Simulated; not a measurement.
# Be2Si2P: one candidate of a structure search

Aim: relax a trial structure of Be2Si2P and see where it ends.

Program: an electronic-structure code. Level of theory: DFT PBE, scalar-relativistic, plane waves, PAW. These are calculated values, not measurements.

**1. The structure to begin with**

The structure is monoclinic, space group C2/m (No. 12). Conventional cell: a = 5.077 Å, b = 5.091 Å, c = 4.905 Å, α = 90.00°, β = 120.62°, γ = 90.00°. Be (site symmetry 2) has 4 Si at 1.94 to 2.44 Å and 3 Be at 2.03 to 2.59 Å and 4 P at 2.67 to 2.89 Å in its first shell of neighbours. Around Si (site symmetry m) lie 1 Si at 1.78 Å and 4 Be at 1.94 to 2.44 Å. P (site symmetry 2/m) is surrounded by 8 Si at 2.54 to 2.83 Å and 8 Be at 2.67 to 2.89 Å.

As a file:

```xyz
5
Lattice="2.5384 -2.5453 0.0000 2.5384 2.5453 0.0000 -2.4984 0.0000 4.2206" Properties=species:S:1:pos:R:3 pbc="T T T"
Be    1.2892    1.0139    2.1103
Be    1.2892   -1.0139    2.1103
Si    0.1914    0.0000    3.3415
Si    2.3870    0.0000    0.8792
P     0.0000    0.0000    0.0000
```

Recipe of the guess: NdNi2Sb2 type (I4/mmm) distorted into a subgroup (C2/m, No. 12). Lengths come from tabulated atomic sizes and are only a guess.

**2. The guess as it stands, on a coarse mesh**

The input, input.yaml:

```yaml
crystal:
  lattice:
    - [2.5383889, -2.54531699, 0.0]
    - [2.5383889, 2.54531699, 0.0]
    - [-2.49839135, 0.0, 4.22064867]
  atoms:
    - { symbol: Be, position: [0.30083424, 0.69916576, 0.5] }
    - { symbol: Be, position: [0.69916576, 0.30083424, 0.5] }
    - { symbol: Si, position: [0.42731758, 0.42731758, 0.79169645] }
    - { symbol: Si, position: [0.57268242, 0.57268242, 0.20830355] }
    - { symbol: P, position: [0.0, 0.0, 0.0] }
basis:
  ecutwfc: 420
kpoints:
  mp_grid: { grid: [6, 6, 4] }
hamiltonian:
  xc: pbe
scf:
  occupations: { method: gaussian, width: 0.1 }
  lower_state_search: "off"
output:
  forces: true
  stress: true
  eigenvalues: true
```

On the command line:

```sh
$ dft run input.yaml --threads 1 --pin off --max-ram 2560MiB --backend cpu --events-out ev --progress --plain --runs-dir out
```

The log of the run, cut to the lines that bear on the results:

```text
[...]
SCF converged after 6 iterations
Free energy (F): -2205.364507 eV
[...]
E sigma→0 (E₀):  -2205.357956 eV
Entropy (-TS):   -0.013101 eV (-2.620 meV/atom)
Fermi energy:    11.015398 eV
[...]
--- Forces (eV/Å), atoms counted from 1 ---
  atom   1  Be     0.00000000     3.51122255     0.00000000
  atom   2  Be     0.00000000    -3.51122255     0.00000000
  atom   3  Si    -1.34381316     0.00000000   -11.14658824
  atom   4  Si     1.34381316     0.00000000    11.14658824
  atom   5  P      0.00000000     0.00000000     0.00000000
[...]
--- Stress (GPa, compression-positive) ---
       28.054530       0.000000     -35.047780
        0.000000      22.852078       0.000000
      -35.047782       0.000000     114.766000
  P = ⅓ Tr σ = 55.2242 GPa (552.242 kbar)
--- Band table (eV; the first three rows and the last of 47) ---
  k-point 0: bands = ["-4.3936", "3.2354", "3.9169", "5.2072", "6.7690", "6.8334", "8.1332", "8.3133", "8.9497", "10.5919", "13.3431", "14.7950", "14.9845", "17.2627"]
[...]
```

Run time: 4.9 s. Hardware: 1 thread of Intel Xeon at 2.50GHz (Skylake/Cascade Lake), shared host; peak memory 0.35 GiB.

From the probe: pressure 55.2 GPa, largest force 11.23 eV/Å, gap on this mesh none (metal). A guess like this is first relaxed loosely on the coarse mesh.

**3. Rough relaxation on the coarse mesh**

input.yaml, as its differences from that of step 2:

```diff
@@ -24 +24,6 @@
   eigenvalues: true
+relax:
+  adjacent_minimum: "off"
+  f_tol: 0.04
+  max_steps: 70
+  cell: { stress_tol: 0.4 }
```

On the command line:

```sh
$ dft run input.yaml --threads 1 --pin off --max-ram 2560MiB --backend cpu --events-out ev --progress --plain --runs-dir out
```

The log of the run:

```text
Warning: RAYON_NUM_THREADS=1 ignored (pool sized by the plan → 1); use --threads N
Engine: dft, x86_64-unknown-linux-gnu
Pseudopotentials: kind: paw
Pseudopotential: Be, paw, valence charge 2, recommended cutoff 420 eV (normal), Be.paw
Pseudopotential: Si, paw, valence charge 4, recommended cutoff 420 eV (normal), Si.paw
Pseudopotential: P, paw, valence charge 5, recommended cutoff 420 eV (normal), P.paw
Functional definition: PBE
  parameter kappa = 0.804
  parameter beta = 0.06672455060314922
  exchange = pbe_x(kappa = kappa, mu = beta*pi^2/3)
  correlation = pbe_c(beta = beta)
Crystal: 5 atoms, lattice volume = 54.539 Å³
Basis set: ecut = 420 eV, 1061 PW (Γ), exchange–correlation on 50×50×72 points (8 copies of the dense FFT grid, shifted against one another)
Bands: 14, of which v1, the nominal top of the filled ones, is band 9 counted from 1 (8 counted from 0)
Symmetry: 4 space group operations
Space group: C2/m (ITA 12), of the structure as read, at distance tolerance 3.8e-5 Å
k-points: 47 of 144
Non-local potential: Be, projectors of the file, l = 0: 2, l = 1: 2, l = 2: 1
Non-local potential: Si, projectors of the file, l = 0: 2, l = 1: 2, l = 2: 2
Non-local potential: P, projectors of the file, l = 0: 2, l = 1: 2, l = 2: 2
PAW form: soft (Blöchl's): semilocal exchange-correlation on the pseudo side does not see the compensation charge
PAW one-centre angular grid: Be, 110 points (default); XC on 64 Gauss nodes
PAW one-centre angular grid: Si, 110 points (default); XC on 64 Gauss nodes
PAW one-centre angular grid: P, 110 points (default); XC on 64 Gauss nodes
Initial density: superposition of atomic densities (neutral atoms: chi_scale 0, normalization atom), corrected by the library's trained network
Initial wavefunctions: pseudopotential atomic-orbital guess
Functional: x = pbe(κ = 0.804, μ = 0.2195149727645171), c = pbe(β = 0.06672455060314922)
SCF iter   1: F=—  HF=-2205.365923 eV  |F-HF|=—  |Δ(HF+E_count)|=         —  Δρ=4.04e-3  dr2=1.04e-2  ethr=1.77e-3  ⟨swp⟩=6.6  Hψ=4607  notcnv=0
preconditioner: auto → Kerker (q_TF=auto, 2.247 Å⁻¹)  [metal: Δε(μ)=0.033 eV  Ē_g=9.280 eV  σ=0.100 eV  W_gap=0.18  n_scr=10 (ndim 8)  ℏωp=20.7 eV  f_vac=0.000  D(μ)=2.58/eV (n_scr^D=30)]
SCF iter   2: F=—  HF=-2205.365020 eV  |F-HF|=—  |Δ(HF+E_count)|=   9.04e-4  Δρ=2.18e-3  dr2=3.01e-3  ethr=6.10e-5  ⟨swp⟩=1.4  Hψ=1117  notcnv=0
SCF iter   3: F=—  HF=-2205.364496 eV  |F-HF|=—  |Δ(HF+E_count)|=   5.24e-4  Δρ=4.75e-4  dr2=1.72e-4  ethr=1.77e-5  ⟨swp⟩=2.7  Hψ=937  notcnv=0
SCF iter   4: F=—  HF=-2205.364457 eV  |F-HF|=—  |Δ(HF+E_count)|=   3.88e-5  Δρ=1.94e-4  dr2=2.64e-5  ethr=1.01e-6  ⟨swp⟩=1.8  Hψ=863  notcnv=0
SCF iter   5: F=—  HF=-2205.364507 eV  |F-HF|=—  |Δ(HF+E_count)|=   4.99e-5  Δρ=2.78e-5  dr2=4.69e-7  ethr=1.55e-7  ⟨swp⟩=2.1  Hψ=988  notcnv=0
SCF iter   6: F=-2205.364507 eV  HF=-2205.364507 eV  |F-HF|=7.90e-9  |Δ(HF+E_count)|=   5.54e-8  Δρ=5.46e-6  dr2=1.92e-8  ethr=5.88e-10  ⟨swp⟩=7.6  Hψ=3483  notcnv=0
SCF 1 converged in 6 iterations: F = -2205.364507 eV  dr2 = 1.92e-8
relax step   1: F+E_penalty+E_count = -2205.36450659 eV  Δ(F+E_penalty+E_count) = +0.000e0 eV  max|allowed force component| = 1.115e1 eV/Å  Δτ_max = 0.0000 Å  P = +55.224 GPa  Ω = 54.539 Å³  (6 SCF iters, dr2 threshold 1.00e-7 eV, accepted)
Crystal: 5 atoms, lattice volume = 57.899 Å³
Basis set: ecut = 420 eV, 1107 PW (Γ), exchange–correlation on 50×50×72 points (8 copies of the dense FFT grid, shifted against one another)
Initial density: handed on by an earlier stage of this run
Initial wavefunctions: those handed on with the density
iter 1 solved again at ethr=1.61e-3 eV; its pass at ethr=3.10e-3 eV (dr2=2.74e-1 eV) is discarded
SCF iter   1: F=—  HF=-2208.328866 eV  |F-HF|=—  |Δ(HF+E_count)|=         —  Δρ=1.73e-2  dr2=2.69e-1  ethr=1.61e-3  ⟨swp⟩=1.0  Hψ=5160  notcnv=0
preconditioner: auto → Kerker (q_TF=auto, 2.224 Å⁻¹)  [metal: Δε(μ)=0.023 eV  Ē_g=8.934 eV  σ=0.100 eV  W_gap=0.13  n_scr=10 (ndim 8)  ℏωp=20.1 eV  f_vac=0.000  D(μ)=2.99/eV (n_scr^D=32)]
SCF iter   2: F=—  HF=-2208.253086 eV  |F-HF|=—  |Δ(HF+E_count)|=   7.58e-2  Δρ=9.20e-3  dr2=7.70e-2  ethr=1.58e-3  ⟨swp⟩=1.3  Hψ=676  notcnv=0
SCF iter   3: F=—  HF=-2208.225101 eV  |F-HF|=—  |Δ(HF+E_count)|=   2.80e-2  Δρ=7.80e-4  dr2=3.88e-4  ethr=4.53e-4  ⟨swp⟩=2.3  Hψ=1212  notcnv=0
SCF iter   4: F=—  HF=-2208.225063 eV  |F-HF|=—  |Δ(HF+E_count)|=   3.80e-5  Δρ=3.06e-4  dr2=4.45e-5  ethr=2.28e-6  ⟨swp⟩=2.7  Hψ=1192  notcnv=0
SCF iter   5: F=—  HF=-2208.225061 eV  |F-HF|=—  |Δ(HF+E_count)|=   2.26e-6  Δρ=3.30e-5  dr2=5.98e-7  ethr=2.62e-7  ⟨swp⟩=2.0  Hψ=963  notcnv=0
SCF iter   6: F=-2208.225061 eV  HF=-2208.225061 eV  |F-HF|=2.82e-9  |Δ(HF+E_count)|=   3.66e-8  Δρ=6.97e-6  dr2=2.30e-8  ethr=2.94e-9  ⟨swp⟩=5.9  Hψ=3200  notcnv=0
SCF 2 converged in 6 iterations: F = -2208.225061 eV  dr2 = 2.30e-8
relax step   2: F+E_penalty+E_count = -2208.22506086 eV  Δ(F+E_penalty+E_count) = -2.861e0 eV  max|allowed force component| = 2.567e0 eV/Å  Δτ_max = 0.0815 Å  P = +29.551 GPa  Ω = 57.899 Å³  energy of the carried Pulay correction = -8.015e-4 eV  (6 SCF iters, dr2 threshold 5.00e-7 eV, accepted)
Crystal: 5 atoms, lattice volume = 61.482 Å³
Basis set: ecut = 420 eV, 1205 PW (Γ), exchange–correlation on 50×50×72 points (8 copies of the dense FFT grid, shifted against one another)
iter 1 solved again at ethr=1.63e-3 eV; its pass at ethr=3.10e-3 eV (dr2=2.77e-1 eV) is discarded
SCF iter   1: F=—  HF=-2209.611686 eV  |F-HF|=—  |Δ(HF+E_count)|=         —  Δρ=1.45e-2  dr2=2.65e-1  ethr=1.63e-3  ⟨swp⟩=1.0  Hψ=5085  notcnv=0
preconditioner: auto → Kerker (q_TF=auto, 2.202 Å⁻¹)  [metal: Δε(μ)=0.020 eV  Ē_g=8.653 eV  σ=0.100 eV  W_gap=0.11  n_scr=10 (ndim 8)  ℏωp=19.5 eV  f_vac=0.000  D(μ)=2.87/eV (n_scr^D=32)]
SCF iter   2: F=—  HF=-2209.546493 eV  |F-HF|=—  |Δ(HF+E_count)|=   6.52e-2  Δρ=7.83e-3  dr2=7.22e-2  ethr=1.56e-3  ⟨swp⟩=1.0  Hψ=658  notcnv=0
SCF iter   3: F=—  HF=-2209.520788 eV  |F-HF|=—  |Δ(HF+E_count)|=   2.57e-2  Δρ=9.15e-4  dr2=8.72e-4  ethr=4.24e-4  ⟨swp⟩=2.5  Hψ=1161  notcnv=0
SCF iter   4: F=—  HF=-2209.520579 eV  |F-HF|=—  |Δ(HF+E_count)|=   2.10e-4  Δρ=3.23e-4  dr2=5.38e-5  ethr=5.13e-6  ⟨swp⟩=2.6  Hψ=1129  notcnv=0
SCF iter   5: F=—  HF=-2209.520518 eV  |F-HF|=—  |Δ(HF+E_count)|=   6.06e-5  Δρ=3.02e-5  dr2=8.03e-7  ethr=3.16e-7  ⟨swp⟩=2.0  Hψ=965  notcnv=0
SCF iter   6: F=-2209.520518 eV  HF=-2209.520518 eV  |F-HF|=3.32e-9  |Δ(HF+E_count)|=   1.39e-8  Δρ=6.49e-6  dr2=2.23e-8  ethr=2.94e-9  ⟨swp⟩=6.1  Hψ=3327  notcnv=0
SCF 3 converged in 6 iterations: F = -2209.520518 eV  dr2 = 2.23e-8
relax step   3: F+E_penalty+E_count = -2209.52051815 eV  Δ(F+E_penalty+E_count) = -1.295e0 eV  max|allowed force component| = 1.118e0 eV/Å  Δτ_max = 0.0722 Å  P = +14.417 GPa  Ω = 61.482 Å³  energy of the carried Pulay correction = -1.606e-3 eV  (6 SCF iters, dr2 threshold 5.00e-7 eV, accepted)
[... from here on, the SCF cycles and remarks between the steps are left out ...]
relax step   4: F+E_penalty+E_count = -2210.02346410 eV  Δ(F+E_penalty+E_count) = -5.029e-1 eV  max|allowed force component| = 3.111e-1 eV/Å  Δτ_max = 0.0818 Å  P = +3.885 GPa  Ω = 65.659 Å³  energy of the carried Pulay correction = -2.483e-3 eV  (6 SCF iters, dr2 threshold 5.00e-7 eV, accepted)
relax step   5: F+E_penalty+E_count = -2210.15473057 eV  Δ(F+E_penalty+E_count) = -1.313e-1 eV  max|allowed force component| = 1.717e-1 eV/Å  Δτ_max = 0.0233 Å  P = +0.700 GPa  Ω = 67.503 Å³  energy of the carried Pulay correction = -2.851e-3 eV  (5 SCF iters, dr2 threshold 5.00e-7 eV, accepted)
relax step   6: F+E_penalty+E_count = -2210.20828082 eV  Δ(F+E_penalty+E_count) = -5.355e-2 eV  max|allowed force component| = 1.789e-1 eV/Å  Δτ_max = 0.0266 Å  P = -0.159 GPa  Ω = 68.574 Å³  energy of the carried Pulay correction = -3.060e-3 eV  (5 SCF iters, dr2 threshold 5.00e-7 eV, accepted)
relax step   7: F+E_penalty+E_count = -2210.36197104 eV  Δ(F+E_penalty+E_count) = -1.537e-1 eV  max|allowed force component| = 4.609e-1 eV/Å  Δτ_max = 0.0577 Å  P = -0.259 GPa  Ω = 68.695 Å³  energy of the carried Pulay correction = -3.083e-3 eV  (5 SCF iters, dr2 threshold 5.00e-7 eV, accepted)
relax step   8: F+E_penalty+E_count = -2210.51471018 eV  Δ(F+E_penalty+E_count) = -1.527e-1 eV  max|allowed force component| = 8.420e-1 eV/Å  Δτ_max = 0.0501 Å  P = +0.672 GPa  Ω = 68.371 Å³  energy of the carried Pulay correction = -3.020e-3 eV  (5 SCF iters, dr2 threshold 5.00e-7 eV, accepted)
relax step   9: F+E_penalty+E_count = -2210.67525772 eV  Δ(F+E_penalty+E_count) = -1.605e-1 eV  max|allowed force component| = 4.238e-1 eV/Å  Δτ_max = 0.0619 Å  P = -0.935 GPa  Ω = 69.311 Å³  energy of the carried Pulay correction = -3.201e-3 eV  (5 SCF iters, dr2 threshold 5.00e-7 eV, accepted)
relax step  10: F+E_penalty+E_count = -2210.86547539 eV  Δ(F+E_penalty+E_count) = -1.902e-1 eV  max|allowed force component| = 4.267e-1 eV/Å  Δτ_max = 0.0388 Å  P = -0.505 GPa  Ω = 68.947 Å³  energy of the carried Pulay correction = -3.132e-3 eV  (5 SCF iters, dr2 threshold 5.00e-7 eV, accepted)
relax step  11: F+E_penalty+E_count = -2210.96185802 eV  Δ(F+E_penalty+E_count) = -9.638e-2 eV  max|allowed force component| = 1.452e-1 eV/Å  Δτ_max = 0.0490 Å  P = -0.439 GPa  Ω = 68.804 Å³  energy of the carried Pulay correction = -3.104e-3 eV  (5 SCF iters, dr2 threshold 5.00e-7 eV, accepted)
relax step  12: F+E_penalty+E_count = -2210.96224664 eV  Δ(F+E_penalty+E_count) = -3.886e-4 eV  max|allowed force component| = 1.867e-1 eV/Å  Δτ_max = 0.0063 Å  P = -0.554 GPa  Ω = 68.830 Å³  energy of the carried Pulay correction = -3.109e-3 eV  (5 SCF iters, dr2 threshold 5.00e-7 eV, accepted)
relax step  13: F+E_penalty+E_count = -2210.96928947 eV  Δ(F+E_penalty+E_count) = -7.043e-3 eV  max|allowed force component| = 1.549e-2 eV/Å  Δτ_max = 0.0088 Å  P = +0.103 GPa  Ω = 68.312 Å³  energy of the carried Pulay correction = -3.009e-3 eV  (5 SCF iters, dr2 threshold 5.00e-7 eV, accepted)
relax step  14: F+E_penalty+E_count = -2210.96997283 eV  Δ(F+E_penalty+E_count) = -6.834e-4 eV  max|allowed force component| = 1.455e-2 eV/Å  Δτ_max = 0.0015 Å  P = +0.051 GPa  Ω = 68.359 Å³  energy of the carried Pulay correction = -3.018e-3 eV  (4 SCF iters, dr2 threshold 5.00e-7 eV, accepted)
relax step  15: F+E_penalty+E_count = -2211.08203009 eV  Δ(F+E_penalty+E_count) = -1.121e-1 eV  max|allowed force component| = 7.258e-3 eV/Å  Δτ_max = 0.0000 Å  P = +1.102 GPa  Ω = 68.359 Å³  stress off target by 2.69e0 GPa  SCF on the basis re-selected at this cell (its energy is not comparable with the rows above)  (5 SCF iters)
relax step  16: F+E_penalty+E_count = -2211.08939288 eV  Δ(F+E_penalty+E_count) = -7.363e-3 eV  max|allowed force component| = 3.790e-2 eV/Å  Δτ_max = 0.0128 Å  P = -0.103 GPa  Ω = 69.249 Å³  energy of the carried Pulay correction = -1.377e-4 eV  (5 SCF iters, dr2 threshold 5.00e-7 eV, accepted)
iter 1 solved again at ethr=3.20e-6 eV; its pass at ethr=3.10e-3 eV (dr2=5.44e-4 eV) is discarded
SCF iter   1: F=—  HF=-2211.089563 eV  |F-HF|=—  |Δ(HF+E_count)|=         —  Δρ=1.56e-5  dr2=5.20e-8  ethr=3.20e-6  ⟨swp⟩=2.3  Hψ=6122  notcnv=0
eigensolver tolerance schedule: the retry pair's looser diagonalisation over-reported the residual by 10444.01 of it (diagonalisation noise at an unbounded share of the residual, at the tolerance the schedule requests for it); recorded, not acted on — ethr = c·dr2/N_el stays at c = 1.0e-1
preconditioner: auto → Kerker (q_TF=auto, 2.159 Å⁻¹)  [metal: Δε(μ)=0.065 eV  Ē_g=8.438 eV  σ=0.100 eV  W_gap=0.34  n_scr=12 (ndim 8)  ℏωp=18.4 eV  f_vac=0.000  D(μ)=1.38/eV (n_scr^D=12)]
SCF iter   2: F=—  HF=-2211.089552 eV  |F-HF|=—  |Δ(HF+E_count)|=   1.14e-5  Δρ=8.58e-6  dr2=2.00e-8  ethr=3.06e-10  ⟨swp⟩=3.0  Hψ=1417  notcnv=0
SCF iter   3: F=-2211.089552 eV  HF=-2211.089552 eV  |F-HF|=6.28e-11  |Δ(HF+E_count)|=   6.66e-8  Δρ=1.53e-6  dr2=3.00e-9  ethr=1.88e-11  ⟨swp⟩=4.5  Hψ=3587  notcnv=0
SCF 17 converged in 3 iterations: F = -2211.089552 eV  dr2 = 3.00e-9
relax step  17: F+E_penalty+E_count = -2211.08955174 eV  Δ(F+E_penalty+E_count) = -1.589e-4 eV  max|allowed force component| = 3.797e-2 eV/Å  Δτ_max = 0.0000 Å  P = -0.102 GPa  Ω = 69.249 Å³  stress off target by 2.18e-1 GPa  SCF on the basis re-selected at this cell (its energy is not comparable with the rows above)  (3 SCF iters)
basis re-selected at this cell: Δ(F+E_penalty+E_count) = -1.589e-4 eV, ΔP = +0.001 GPa vs the last step (what re-selecting the basis moved, of the pressure what is left beyond the Pulay correction that the steps carried, after the strain that the cell walked since its last selection, with what the two solves' SCF thresholds leave and, on support functions, any second-order correction that the steps lacked; it is no measure of the basis error at this ecutwfc). This SCF's stress stands 2.18e-1 GPa from its target on what of the cell is left free (relax.cell.stress_tol is 4.00e-1 GPa) and its largest allowed force component is 3.80e-2 eV/Å (relax.f_tol is 4.00e-2 eV/Å): within both
SCF converged after 3 iterations
Free energy (F): -2211.089552 eV
Harris-Foulkes:  -2211.089552 eV  (|F-HF|=6.28e-11)
Internal energy: -2211.082667 eV  (E = F + TS)
E sigma→0 (E₀):  -2211.086109 eV
Entropy (-TS):   -0.006885 eV (-1.377 meV/atom)
Fermi energy:    7.884924 eV
--- Per-component energies (eV) ---
  E_band       = 42.162582
  E_kinetic    = 190.166407
  E_local      = -75.491124  (includes V_loc(G=0)·N_el)
  E_nonlocal   = 94.337863
  E_hartree    = 21.544323
  E_xc         = -210.695291
  E_vxc        = -195.060802  (∫ρ·V_xc dr)
  E_paw        = -1713.492934  (= ΣΔE_a)
  E_vpaw       = -14.878587  (= ΣTr[D̂ρ^β])
  E_aug_tail   = 0.000014  (compensation charges beyond the density's cutoff)
  E_ewald      = -517.451924
  E_smearing   = -0.006885  (= −TS)
  E_closure    = -0.000000  (closes the sum)
  Σ components = -2211.089552   (vs F -2211.089552, Δ=0.00e0)
--- Forces (eV/Å), atoms counted from 1 ---
  atom   1  Be    -0.00000000    -0.01498090     0.00000000
  atom   2  Be     0.00000000     0.01498090     0.00000000
  atom   3  Si     0.02866311     0.00000000     0.03796720
  atom   4  Si    -0.02866311     0.00000000    -0.03796720
  atom   5  P      0.00000000     0.00000000     0.00000000
  max |Σ_I F_I| component: 6.94e-18 eV/Å
--- Stress (GPa, compression-positive) ---
       -0.215394       0.000000       0.029914
        0.000000      -0.181373       0.000000
        0.029915       0.000000       0.089778
  P = ⅓ Tr σ = -0.1023 GPa (-1.023 kbar)
--- Band table (eV; the first three rows and the last of 47) ---
  k-point 0: bands = ["-5.5867", "0.6055", "1.1931", "3.5199", "4.8100", "4.8319", "5.4247", "5.4756", "6.7551", "8.2791", "9.2619", "10.6195", "10.9378", "11.9455"]
  k-point 1: bands = ["-5.2488", "-1.6145", "3.0025", "3.1295", "5.1017", "5.2309", "5.3836", "6.7036", "7.5998", "7.8999", "9.7005", "9.8771", "11.2544", "11.7117"]
  k-point 2: bands = ["-4.6757", "-2.9356", "2.6852", "3.3318", "5.0361", "5.7835", "6.8293", "7.7931", "7.8349", "8.9217", "9.5584", "9.7755", "10.5196", "10.7162"]
  k-point 46: bands = ["-4.6764", "0.3969", "1.2693", "2.2888", "2.8722", "3.9793", "4.2416", "5.0139", "5.6262", "7.0464", "12.9150", "12.9973", "13.8096", "13.9796"]
--- Relaxed structure (15 steps of the walk, 15 accepted, 2 SCFs on fresh bases) ---
  F+E_penalty+E_count = -2211.08955174 eV   max|allowed force component| = 3.797e-2 eV/Å   (the final SCF, on the basis selected at the relaxed cell)
  cell:  # Å, volume = 69.2488 Å³
    - [3.5437458231826873, -2.1265640719394754, 0.05950588797163576]
    - [3.5437458231826873, 2.1265640719394754, 0.05950588797163576]
    - [-3.388964734408349, 0.0, 4.537625030762545]
  atoms:
    - { symbol: Be, position: [0.24835585628365603, 0.7516441437163439, 0.49999999999999994] }
    - { symbol: Be, position: [0.7516441437163439, 0.24835585628365603, 0.49999999999999994] }
    - { symbol: Si, position: [0.3564851959561472, 0.3564851959561472, 0.7266861328681514] }
    - { symbol: Si, position: [0.6435148040438529, 0.6435148040438529, 0.2733138671318486] }
    - { symbol: P, position: [-1.0796205701799023e-18, -1.0711013784505804e-18, -6.576139779866803e-19] }
```

Run time: 92 s. Hardware: 1 thread of Intel Xeon at 2.50GHz (Skylake/Cascade Lake), shared host; peak memory 0.4 GiB.

The steps of the relaxation:

| step | E - E(step 1) (eV/cell) | largest force component (eV/Å) | pressure (GPa) | volume (Å³) |
| --- | --- | --- | --- | --- |
| 1 | 0.0000 | 11.1466 | 55.22 | 54.54 |
| 2 | -2.8606 | 2.5668 | 29.55 | 57.90 |
| 3 | -4.1560 | 1.1184 | 14.42 | 61.48 |
| 4 | -4.6590 | 0.3111 | 3.89 | 65.66 |
| 5 | -4.7902 | 0.1717 | 0.70 | 67.50 |
| 6 | -4.8438 | 0.1789 | -0.16 | 68.57 |
| 7 | -4.9975 | 0.4609 | -0.26 | 68.70 |
| 8 | -5.1502 | 0.8420 | 0.67 | 68.37 |
| 9 | -5.3108 | 0.4238 | -0.94 | 69.31 |
| 10 | -5.5010 | 0.4267 | -0.50 | 68.95 |
| 11 | -5.5974 | 0.1452 | -0.44 | 68.80 |
| 12 | -5.5977 | 0.1867 | -0.55 | 68.83 |
| 13 | -5.6048 | 0.0155 | 0.10 | 68.31 |
| 14 | -5.6055 | 0.0145 | 0.05 | 68.36 |
| 15 | -5.7175 | 0.0073 | 1.10 | 68.36 |
| 16 | -5.7249 | 0.0379 | -0.10 | 69.25 |
| 17 | -5.7250 | 0.0380 | -0.10 | 69.25 |

Step 1 is the start. Steps 15, 17 each repeat the geometry before them on a plane-wave basis chosen anew, so the energy can jump there without any move.

Lengths and angles in the start's conventional setting:

|  | before | after | change |
| --- | --- | --- | --- |
| a (Å) | 5.077 | 7.088 | +39.6 % |
| b (Å) | 5.091 | 4.253 | -16.5 % |
| c (Å) | 4.905 | 5.663 | +15.5 % |
| β (°) | 120.62 | 125.79 | +4.3 % |
| volume (Å³/atom) | 10.91 | 13.85 | +27.0 % |
| shortest distance (Å) | 1.784 | 2.113 | +18.4 % |
| space group (0.01 Å) | C2/m | C2/m | same |

The run keeps the 4 symmetry operations of the start, so it could not have lowered the symmetry.

(Part 1 of 3 ends here.)
